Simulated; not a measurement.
# C2H8OSn: ladder of methods at one geometry in Python

A script is to give a ladder of methods at one geometry; the system is C2H8OSn. SMILES: [CH3][SnH]([CH3])[OH].

All numbers are computed with an electronic-structure code through its Python package. The levels of theory stand in the script.

## (1) The structure

Bond lengths: C1–Sn2 2.101 Å, Sn2–C3 2.111 Å, Sn2–O4 1.955 Å, C1–H5 1.163 Å, C1–H6 1.152 Å, C1–H7 1.092 Å, Sn2–H8 1.724 Å, C3–H9 1.152 Å, C3–H10 1.141 Å, C3–H11 1.099 Å, O4–H12 0.997 Å. Angles (14 of 19 angles, heavy atoms first): C1–Sn2–C3 107.9°, C1–Sn2–O4 109.3°, C3–Sn2–O4 107.6°, C1–Sn2–H8 110.8°, C3–Sn2–H8 108.5°, O4–Sn2–H8 112.6°, Sn2–C1–H5 110.0°, Sn2–C1–H6 111.2°, Sn2–C1–H7 113.3°, Sn2–C3–H9 111.7°, Sn2–C3–H10 111.2°, Sn2–C3–H11 111.5°, Sn2–O4–H12 105.0°, H5–C1–H6 104.5°.

The script holds or builds the structure itself.

## (2) Script

File run_methods.py:

```python
"""C2H8OSn at several levels of theory."""

import dft as az


def main() -> None:
    geometry_ang = [
        ("C", (-0.6799, 1.1583, -1.309)),
        ("Sn", (-0.5551, -0.245, 0.2502)),
        ("C", (1.4186, -0.2112, 0.9982)),
        ("O", (-0.8845, -2.0344, -0.4644)),
        ("H", (-1.7615, 1.1836, -1.737)),
        ("H", (-0.4968, 2.2278, -0.9231)),
        ("H", (0.0116, 0.9557, -2.129)),
        ("H", (-1.6339, 0.1656, 1.5306)),
        ("H", (1.684, 0.8143, 1.4518)),
        ("H", (1.5511, -0.9608, 1.8476)),
        ("H", (2.1497, -0.4577, 0.2154)),
        ("H", (-0.7264, -2.6514, 0.3028)),
    ]
    mol = az.Crystal.molecule()
    for symbol, xyz in geometry_ang:
        mol = mol.atom(symbol, xyz)

    setup = mol.calculation().basis(gaussian="def2-SVP")

    methods = ["mp2", "ccsd", "ccsd_t"]
    reports = [setup.correlation(m).run(threads=1, pin="off").report for m in methods]
    print(f"Hartree-Fock reference {reports[0]['reference_energy_ev'] / 27.211386246:.6f} Ha")
    best = reports[-1]["free_energy_ev"] - reports[-1]["reference_energy_ev"]
    for method, each in zip(methods, reports):
        gained = each["free_energy_ev"] - each["reference_energy_ev"]
        print(f"{method:8s} total {each['free_energy_ev'] / 27.211386246:.6f} Ha  correlation {gained:9.4f} eV  ({100 * gained / best:.1f} % of the last)")


if __name__ == "__main__":
    main()
```

## (3) The run

Started as:

```sh
> python run_methods.py
```

The program printed:

```text
Hartree-Fock reference -368.462757 Ha
mp2      total -369.071068 Ha  correlation  -16.5530 eV  (90.1 % of the last)
ccsd     total -369.120229 Ha  correlation  -17.8907 eV  (97.4 % of the last)
ccsd_t   total -369.137900 Ha  correlation  -18.3716 eV  (100.0 % of the last)
```

Run time: 53 s. Hardware: 1 thread of Arm Neoverse V1, shared host; peak memory 0.65 GiB.

## (4) What each run gave

One row for each of the 3 runs:

```tsv
run	method	energy (eV)	iterations in all	CPU time (s)
1	mp2	-10042.9354	11	2.4
2	ccsd	-10044.2731	17	16
3	ccsd_t	-10044.7540	17	34
```

Correlation energies (total less mean field):

```tsv
method	correlation (eV)	share of the last	miss against the last (eV)	CPU time (s)
mp2	-16.553	90.1 %	+1.819	2.4
ccsd	-17.891	97.4 %	+0.481	16
ccsd_t	-18.372	100.0 %	+0.000	34
```

## (5) Results

| quantity | value |
| --- | --- |
| runs compared | 3 |
| correlation energy, last run | -18.372 eV |

mp2 catches 90 % of the correlation energy of ccsd_t. In CPU time, run 3 (ccsd_t) cost about 14 times as much as run 1 (mp2). Notes:
- The geometry is a force-field or estimated start, not a minimum of this method, and the basis set is short of its limit. A lower total doesn't mark the better method: functionals have no common bound, and MP2 and coupled cluster aren't variational.
- def2 sets replace the cores of elements past krypton by effective core potentials.
- Inner cores stay frozen; a filled d shell under the valence of the heavier atoms is correlated with it.
